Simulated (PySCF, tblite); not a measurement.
**C5H12B2BrP: geometry, infrared bands and NMR shifts**

Aim: predict the infrared bands and NMR shifts of C5H12B2BrP (`C=CC(C)(C)BPBBr`).

The runs use tblite 0.8.0 and PySCF 2.14.0, with density-fitted response routines of our own; the level of theory stands in each step. All values are computed, except where a source is named. Atoms are numbered from 0 throughout.

## 1. The starting structure

21 atoms, charge 0, multiplicity 1; geometry from: force field or distance geometry start.

Bonds of the start (Å): C0–C1 1.34, C1–C2 1.48, C2–C3 1.54, C2–C4 1.52, C2–B5 1.58, B5–P6 1.94, P6–B7 1.92, B7–Br8 2.00, C0–H9 1.09, C0–H10 1.10, C1–H11 1.08, C3–H12 1.12, C3–H13 1.10, C3–H14 1.11, C4–H15 1.13, C4–H16 1.11, C4–H17 1.11, B5–H18 1.19, P6–H19 1.43, B7–H20 1.19.

## 2. Optimising the geometry with GFN2-xTB

What the job is given:

```
{"job": {"kind": "relax", "xc": "GFN2-xTB", "basis": "xTB"}, "charge": 0, "multiplicity": 1}
C     -2.848400    -0.244200     0.818800
C     -1.858800     0.568700     0.425100
C     -0.519500     0.051400     0.058200
C     -0.740400    -0.746500    -1.235000
C      0.363900     1.258600    -0.219700
B      0.176700    -0.804800     1.188900
P      2.093700    -0.625000     1.381300
B      2.994400    -0.338900    -0.293200
Br     4.003700     1.371400    -0.559900
H     -2.701500    -1.319300     0.861300
H     -3.834400     0.151200     1.095900
H     -2.052900     1.627700     0.411500
H     -0.992600    -1.812400    -1.010800
H     -1.530000    -0.221400    -1.789500
H      0.177200    -0.645300    -1.853700
H      1.115400     1.385400     0.610600
H     -0.246100     2.175400    -0.325200
H      0.919600     1.115700    -1.169800
H     -0.263100    -1.889200     1.389400
H      2.474700     0.289000     2.415700
H      3.259400    -1.330800    -0.891000
```

Launch:

```
$ OMP_NUM_THREADS=1 python probes_run.py task.json out
```

This one command runs all jobs of the session in turn.

Standard output:

```text
step      E/eV     max force
  0    -702.39040    2.606
  1    -702.66253    1.810
  2    -702.94604    1.194
  3    -703.11680    1.111
  4    -703.31111    0.952
  5    -703.37165    0.702
  6    -703.45870    0.621
  7    -703.49950    0.446
  8    -703.52721    0.514
  9    -703.55158    0.491
 10    -703.57936    0.494
 11    -703.60727    0.478
 12    -703.63182    0.422
 13    -703.65078    0.380
 14    -703.66547    0.324
 15    -703.67828    0.256
 16    -703.68957    0.232
 17    -703.69964    0.199
 18    -703.70874    0.217
 19    -703.71799    0.230
 20    -703.72865    0.286
 21    -703.74077    0.266
 22    -703.75324    0.253
 23    -703.76548    0.281
 24    -703.77787    0.299
 25    -703.78980    0.371
 26    -703.80076    0.303
 27    -703.81060    0.226
 28    -703.81986    0.226
 29    -703.83016    0.330
 30    -703.84212    0.374
 31    -703.85396    0.273
 32    -703.86315    0.261
 33    -703.86946    0.243
 34    -703.87306    0.289
 35    -703.88190    0.204
 36    -703.89147    0.152
 37    -703.90149    0.180
 38    -703.90895    0.203
 39    -703.91485    0.193
 40    -703.92141    0.197
 41    -703.92790    0.240
 42    -703.93332    0.240
 43    -703.93974    0.196
 44    -703.94547    0.152
 45    -703.95065    0.148
 46    -703.95507    0.168
 47    -703.95972    0.159
 48    -703.96511    0.142
 49    -703.97165    0.188
 50    -703.97826    0.207
 51    -703.98541    0.208
 52    -703.99312    0.178
 53    -704.00141    0.197
 54    -704.01048    0.185
 55    -704.01951    0.199
 56    -704.02742    0.148
 57    -704.03375    0.294
 58    -704.04061    0.257
 59    -704.04975    0.224
 60    -704.05995    0.226
 61    -704.07168    0.245
 62    -704.08339    0.244
 63    -704.09385    0.245
 64    -704.09983    0.203
 65    -704.11051    0.248
 66    -704.11768    0.214
 67    -704.12715    0.215
 68    -704.13174    0.197
 69    -704.13893    0.142
 70    -704.14335    0.165
 71    -704.14849    0.182
 72    -704.15480    0.191
 73    -704.16279    0.225
 74    -704.17173    0.215
 75    -704.18105    0.222
 76    -704.19127    0.257
 77    -704.20132    0.222
 78    -704.21496    0.198
 79    -704.22507    0.189
 80    -704.22871    0.161
 81    -704.23293    0.116
 82    -704.23546    0.141
 83    -704.23844    0.149
 84    -704.24251    0.165
 85    -704.24584    0.116
 86    -704.24870    0.147
 87    -704.25192    0.211
 88    -704.25699    0.175
 89    -704.26274    0.181
 90    -704.26756    0.263
 91    -704.27357    0.236
 92    -704.27928    0.185
 93    -704.28594    0.111
 94    -704.28905    0.122
 95    -704.29332    0.146
 96    -704.29651    0.127
 97    -704.29925    0.126
 98    -704.30124    0.087
 99    -704.30339    0.096
100    -704.30611    0.127
101    -704.30953    0.130
102    -704.31290    0.107
103    -704.31558    0.109
104    -704.31759    0.123
105    -704.31955    0.149
106    -704.32192    0.139
107    -704.32560    0.119
108    -704.32802    0.115
109    -704.32962    0.110
110    -704.33109    0.101
111    -704.33256    0.078
112    -704.33369    0.076
113    -704.33499    0.080
114    -704.33597    0.065
115    -704.33686    0.078
116    -704.33779    0.076
117    -704.33893    0.075
118    -704.34028    0.088
119    -704.34186    0.090
120    -704.34367    0.087
121    -704.34525    0.077
122    -704.34649    0.074
123    -704.34758    0.068
124    -704.34874    0.076
125    -704.34989    0.083
126    -704.35080    0.051
127    -704.35140    0.055
128    -704.35180    0.049
129    -704.35221    0.050
130    -704.35268    0.037
131    -704.35307    0.042
132    -704.35346    0.035
133    -704.35391    0.048
134    -704.35438    0.056
135    -704.35480    0.046
136    -704.35513    0.034
137    -704.35538    0.032
138    -704.35561    0.041
139    -704.35589    0.044
140    -704.35626    0.038
141    -704.35670    0.041
142    -704.35715    0.048
143    -704.35752    0.050
144    -704.35779    0.038
145    -704.35799    0.025
146    -704.35813    0.028
147    -704.35827    0.029
148    -704.35844    0.027
149    -704.35869    0.029
150    -704.35900    0.035
151    -704.35936    0.039
152    -704.35973    0.041
153    -704.36009    0.039
154    -704.36039    0.030
155    -704.36055    0.019
156    -704.36063    0.021
157    -704.36069    0.018
158    -704.36074    0.015
159    -704.36082    0.018
160    -704.36088    0.022
161    -704.36098    0.026
162    -704.36110    0.025
163    -704.36127    0.030
164    -704.36144    0.033
165    -704.36160    0.027
166    -704.36174    0.027
167    -704.36184    0.023
168    -704.36193    0.018
169    -704.36199    0.013
170    -704.36203    0.014
171    -704.36208    0.013
172    -704.36212    0.014
173    -704.36216    0.013
174    -704.36221    0.015
175    -704.36228    0.018
176    -704.36237    0.022
177    -704.36250    0.025
178    -704.36267    0.028
179    -704.36283    0.029
180    -704.36297    0.023
181    -704.36308    0.021
182    -704.36319    0.021
183    -704.36330    0.020
184    -704.36341    0.024
185    -704.36350    0.023
186    -704.36360    0.023
187    -704.36370    0.019
188    -704.36383    0.018
189    -704.36398    0.021
190    -704.36414    0.019
191    -704.36427    0.022
192    -704.36437    0.022
193    -704.36447    0.024
194    -704.36460    0.027
195    -704.36476    0.031
196    -704.36494    0.040
197    -704.36513    0.046
198    -704.36530    0.036
199    -704.36544    0.028
200    -704.36553    0.021
201    -704.36558    0.014
202    -704.36560    0.011
203    -704.36562    0.008
```

Relaxation path: (not every step is listed)

| step | energy from step 0 (eV) | largest force (eV/Å) |
| --- | --- | --- |
| 0 | 0.0000 | 2.6065 |
| 1 | -0.2721 | 1.8099 |
| 2 | -0.5556 | 1.1939 |
| 3 | -0.7264 | 1.1112 |
| 4 | -0.9207 | 0.9523 |
| 5 | -0.9813 | 0.7019 |
| 6 | -1.0683 | 0.6208 |
| 7 | -1.1091 | 0.4457 |
| 8 | -1.1368 | 0.5144 |
| 27 | -1.4202 | 0.2256 |
| 46 | -1.5647 | 0.1683 |
| 65 | -1.7201 | 0.2476 |
| 84 | -1.8521 | 0.1653 |
| 103 | -1.9252 | 0.1094 |
| 122 | -1.9561 | 0.0744 |
| 141 | -1.9663 | 0.0406 |
| 160 | -1.9705 | 0.0222 |
| 179 | -1.9724 | 0.0287 |
| 198 | -1.9749 | 0.0359 |
| 199 | -1.9750 | 0.0280 |
| 200 | -1.9751 | 0.0213 |
| 201 | -1.9752 | 0.0137 |
| 202 | -1.9752 | 0.0109 |
| 203 | -1.9752 | 0.0083 |

Close pairs (by a distance rule), those that changed most:

| bond | before (Å) | after (Å) | change (Å) |
| --- | --- | --- | --- |
| B7–Br8 | 2.004 | 1.876 | -0.128 |
| B5–P6 | 1.935 | 1.820 | -0.115 |
| P6–B7 | 1.923 | 1.820 | -0.103 |
| P6–H19 | 1.432 | 1.375 | -0.057 |
| C4–H15 | 1.127 | 1.089 | -0.038 |
| C3–H12 | 1.118 | 1.086 | -0.032 |
| C1–C2 | 1.482 | 1.512 | +0.030 |
| C3–H14 | 1.111 | 1.088 | -0.023 |

The next job starts from the end point, and lists it.

## 3. Vibrational analysis with GFN2-xTB

What the job is given:

```
{"job": {"kind": "ir", "xc": "GFN2-xTB", "basis": "xTB"}, "charge": 0, "multiplicity": 1}
C     -2.688669    -0.460587     0.991857
C     -1.543895     0.195568     0.915672
C     -0.571265     0.202338    -0.241942
C     -1.183284    -0.397730    -1.513266
C     -0.186383     1.661349    -0.528284
B      0.607855    -0.709080     0.330887
P      2.108539    -0.065221     1.133621
B      3.609598    -1.067608     0.900629
Br     5.289609    -0.251774     0.722723
H     -3.061493    -1.082238     0.196961
H     -3.313387    -0.391511     1.866884
H     -1.225118     0.803120     1.754774
H     -1.418785    -1.449567    -1.377390
H     -2.092393     0.135621    -1.785981
H     -0.475529    -0.314831    -2.335788
H      0.176599     2.153717     0.372644
H     -1.051918     2.214491    -0.889739
H      0.591670     1.709079    -1.288914
H      0.480663    -1.875462     0.345014
H      2.385712     1.245574     0.823295
H      3.552954    -2.238306     0.915276
```

Standard output:

```text
mode    cm-1     km/mol
  1      18.8      0.91
  2      31.2      0.45
  3      46.3      0.98
  4     100.8      2.58
  5     115.6      2.20
  6     170.3      3.13
  7     189.3      2.46
  8     242.0      0.37
  9     252.1      0.29
 10     269.1     13.37
 11     286.2      0.77
 12     323.6      0.63
 13     366.9      6.87
 14     392.8      0.22
 15     452.2     58.21
 16     524.4      2.08
 17     611.5      5.14
 18     632.2     38.81
 19     649.4     22.05
 20     699.6     80.78
 21     730.0     17.52
 22     821.7     27.51
 23     827.5      4.71
 24     842.4    110.51
 25     885.0     62.76
 26     896.3     15.38
 27     967.1      1.40
 28     970.2      3.83
 29    1010.0     17.39
 30    1022.5     14.70
 31    1033.9     54.07
 32    1043.2     48.18
 33    1063.8    329.90
 34    1165.1     34.61
 35    1191.2      5.35
 36    1236.6      0.53
 37    1310.4      4.28
 38    1399.3      3.29
 39    1409.6      2.31
 40    1419.3      1.12
 41    1496.9      1.41
 42    1499.1      2.85
 43    1508.3      3.28
 44    1515.5      7.79
 45    1691.9      9.83
 46    2403.5     62.52
 47    2616.3     53.00
 48    2631.7     80.44
 49    3010.3     24.98
 50    3010.5     30.03
 51    3016.2     53.54
 52    3022.0     14.53
 53    3027.5     52.49
 54    3033.3     45.16
 55    3046.3     28.71
 56    3104.6     30.03
 57    3134.5     35.02
```

The strongest bands and the atoms that carry them (share of the mass-weighted mode):

| cm⁻¹ | km/mol | atoms |
| --- | --- | --- |
| 452 | 58.2 | H19 56 %, B5 10 % |
| 700 | 80.8 | H18 33 %, B5 18 %, H20 17 % |
| 842 | 110.5 | H19 56 %, B7 21 %, B5 11 % |
| 885 | 62.8 | H10 32 %, C0 15 %, H9 11 % |
| 1034 | 54.1 | H20 45 %, B7 14 % |
| 1064 | 329.9 | H18 29 %, B5 24 % |
| 2404 | 62.5 | H19 97 % |
| 2632 | 80.4 | H20 89 % |

## 4. NMR shieldings: PBE0/pcSseg-1

The job, as its differences from that of step 3:

```diff
@@ -1,2 +1,2 @@
-{"job": {"kind": "ir", "xc": "GFN2-xTB", "basis": "xTB"}, "charge": 0, "multiplicity": 1}
+{"job": {"kind": "nmr", "xc": "PBE0", "basis": "pcSseg-1"}, "charge": 0, "multiplicity": 1}
 C     -2.688669    -0.460587     0.991857
```

Method: GIAO PBE0/pcSseg-1 NMR shielding, non-relativistic, gas phase.

Standard output:

```text
coarse grid: 79672 points
cycle   1  E = -3161.8476881482  dE = -2.602e-01  |g| = 7.925e-01  |ddm| = 4.146e+00
cycle   2  E = -3161.8440826269  dE =  3.606e-03  |g| = 5.602e-01  |ddm| = 9.026e-01
cycle   3  E = -3161.8979224776  dE = -5.384e-02  |g| = 1.565e-01  |ddm| = 6.792e-01
cycle   4  E = -3161.9042097206  dE = -6.287e-03  |g| = 5.217e-02  |ddm| = 2.380e-01
cycle   5  E = -3161.9048784558  dE = -6.687e-04  |g| = 1.442e-02  |ddm| = 6.591e-02
cycle   6  E = -3161.9049311885  dE = -5.273e-05  |g| = 3.420e-03  |ddm| = 1.471e-02
cycle   7  E = -3161.9049337727  dE = -2.584e-06  |g| = 1.099e-03  |ddm| = 3.764e-03
final grid: 167920 points
cycle   8  E = -3161.9048997460  dE =  1.732e-07  |g| = 1.519e-03  |ddm| = 3.916e-03
cycle   9  E = -3161.9048989648  dE =  7.813e-07  |g| = 2.321e-03  |ddm| = 3.464e-03
cycle  10  E = -3161.9049003435  dE = -1.379e-06  |g| = 2.110e-04  |ddm| = 2.065e-03
cycle  11  E = -3161.9049003549  dE = -1.136e-08  |g| = 3.250e-05  |ddm| = 2.128e-04
cycle  12  E = -3161.9049003551  dE = -2.533e-10  |g| = 1.052e-05  |ddm| = 5.261e-05
converged SCF energy = -3161.9049003551

GIAO shielding tensors (ppm)
atom      isotropic    diamagn.    paramagn.     s11        s22        s33       span
  0 C       63.468     253.841    -190.373    -48.243     68.021    170.625    218.868
  1 C       37.749     259.622    -221.873    -79.676     50.708    142.214    221.890
  2 C      144.649     246.729    -102.080    114.065    148.625    171.256     57.191
  3 C      161.956     248.095     -86.139    139.918    163.549    182.402     42.485
  4 C      157.565     249.641     -92.076    142.992    149.303    180.399     37.407
  5 B       29.531     197.190    -167.659    -40.229     10.779    118.042    158.271
  6 P      340.018     972.963    -632.944    166.410    412.924    440.720    274.310
  7 B       28.893     192.995    -164.102    -39.081      8.503    117.258    156.339
  8 Br    2120.828    3121.879   -1001.050   1485.028   2035.063   2842.394   1357.366
  9 H       26.254      32.552      -6.298     22.435     24.729     31.598      9.163
 10 H       26.156      28.908      -2.751     23.408     24.936     30.125      6.717
 11 H       25.975      33.789      -7.814     23.439     24.276     30.211      6.772
 12 H       30.117      32.434      -2.317     26.607     27.182     36.562      9.955
 13 H       30.717      31.993      -1.276     27.237     28.168     36.746      9.509
 14 H       30.497      31.571      -1.074     26.422     28.978     36.090      9.668
 15 H       30.251      33.428      -3.177     26.099     29.557     35.096      8.998
 16 H       30.673      31.895      -1.222     26.420     29.182     36.418      9.999
 17 H       30.471      32.868      -2.397     26.943     28.640     35.829      8.886
 18 H       24.513      32.587      -8.074     19.029     25.764     28.746      9.717
 19 H       26.683      33.472      -6.789     21.823     28.495     29.732      7.908
 20 H       23.912      28.021      -4.109     21.724     23.066     26.946      5.222
```

Run time: 1.9 min. Hardware: 1 thread of Arm Neoverse N1, shared host; peak memory 1.1 GiB.

The references, computed at this level on geometries of the same kind, shield at (ppm): 1H TMS 31.72, 13C TMS 186.9, 31P H3PO4 318.4, 11B BF3·OEt2 100.1, 79Br HBr 2622. Their shielding less the atom's gives the shift. The references are single molecules in the gas phase, so shifts against H2O, NH3, PH3, H3PO4 or CFCl3 are not on the usual liquid scales and can be off by tens of ppm. Atoms listed in one row are averaged.

| atoms | environment | σ (ppm) | δ (ppm) | δ scaled to CDCl3 |
| --- | --- | --- | --- | --- |
| C1 | alkene CH | 37.7 | 149.2 | 143.7 |
| C0 | terminal =CH2 carbon | 63.5 | 123.5 | 118.6 |
| C2 | allylic fully substituted sp3 carbon bonded to B | 144.6 | 42.3 | 39.3 |
| C3, C4 | methyl carbon | 159.8 | 27.2 | 24.6 |
| H20 | hydrogen on a boron bonded to Br, P | 23.91 | 7.81 | – |
| H18 | hydrogen on a boron bonded to C, P | 24.51 | 7.20 | – |
| H11 | hydrogen on an alkene CH | 25.98 | 5.74 | 5.52 |
| H10 | hydrogen on a terminal =CH2 carbon | 26.16 | 5.56 | 5.35 |
| H9 | hydrogen on a terminal =CH2 carbon | 26.25 | 5.46 | 5.26 |
| H19 | hydrogen on a phosphorus bonded to 2 B | 26.68 | 5.03 | – |
| H12, H13, H14, H15, H16, H17 | hydrogen on a methyl carbon | 30.45 | 1.26 | 1.30 |
| B7 | boron bonded to Br, P, H | 28.9 | 71.2 | – |
| B5 | boron bonded to C, P, H | 29.5 | 70.5 | – |
| P6 | phosphorus bonded to 2 B, H | 340.0 | -21.6 | – |
| Br8 | bromine bonded to B | 2121 | 501 | – |

The scaled column applies a straight-line fit of computed shieldings to shifts measured in CDCl3, with any fitted terms for Cl, Br or S neighbours (root-mean-square error 0.16 ppm for H, 1.9 ppm for C).

The run also stored atomic charges by several schemes (e):

| atoms | Mulliken | IAO | Hirshfeld | ESP fit |
| --- | --- | --- | --- | --- |
| C0 | -0.13 | -0.32 | -0.10 | -0.45 |
| C1 | -0.16 | -0.12 | -0.03 | -0.24 |
| C2 | -0.66 | -0.07 | -0.04 | 0.55 |
| C3, C4 | -0.17 | -0.41 | -0.12 | -0.59 |
| B5 | 0.24 | -0.10 | 0.08 | 0.01 |
| P6 | -0.17 | 0.30 | 0.04 | -0.19 |
| B7 | 0.14 | -0.24 | 0.05 | 0.07 |
| Br8 | -0.20 | 0.02 | -0.04 | -0.08 |

Mayer bond orders: C0–C1 1.99, C1–C2 0.96, C2–C3 1.06, C2–C4 1.03, C2–B5 0.88, B5–P6 1.21, P6–B7 1.21, B7–Br8 1.15.

## 5. Outcome

| quantity | value |
| --- | --- |
| strongest single infrared mode (GFN2-xTB) | 1064 cm⁻¹, 330 km/mol |
| zero-point energy (GFN2-xTB) | 100.6 kcal/mol |
| 13C shifts against TMS (PBE0/pcSseg-1, means over atoms taken as alike) | 149.2, 123.5, 42.3, 27.2 ppm |
| 1H shifts against TMS (PBE0/pcSseg-1, means over atoms taken as alike) | 7.81, 7.20, 5.74, 5.56, 5.46, 5.03, 1.26 ppm |
| 11B shifts against BF3·OEt2 (PBE0/pcSseg-1) | 71.2, 70.5 ppm |
| 31P shifts against H3PO4 (PBE0/pcSseg-1) | -21.6 ppm |
| 79Br shifts against HBr (PBE0/pcSseg-1) | 501 ppm |

What this shows: Relaxing lowered the energy by 1.975 eV in 203 steps; the close pair that moved most is B7–Br8, from 2.004 to 1.876 Å. No mode is imaginary among the 57: a minimum at this level. The strongest single mode, at 1064 cm⁻¹, is spread over many atoms; the largest shares are those of H18, B5. Unscaled tight-binding wavenumbers are off by several per cent, some by more. Its intensities can rank the bands wrongly. C1 (alkene CH) lies farthest downfield among carbon, at 149.2 ppm; the olefinic region. At PBE0/pcSseg-1: Shielding is most anisotropic at Br8 (span 1357 ppm, paramagnetic term -1001 ppm). Spin-orbit coupling is left out, which matters for shieldings and couplings at and beside the heavy atoms.
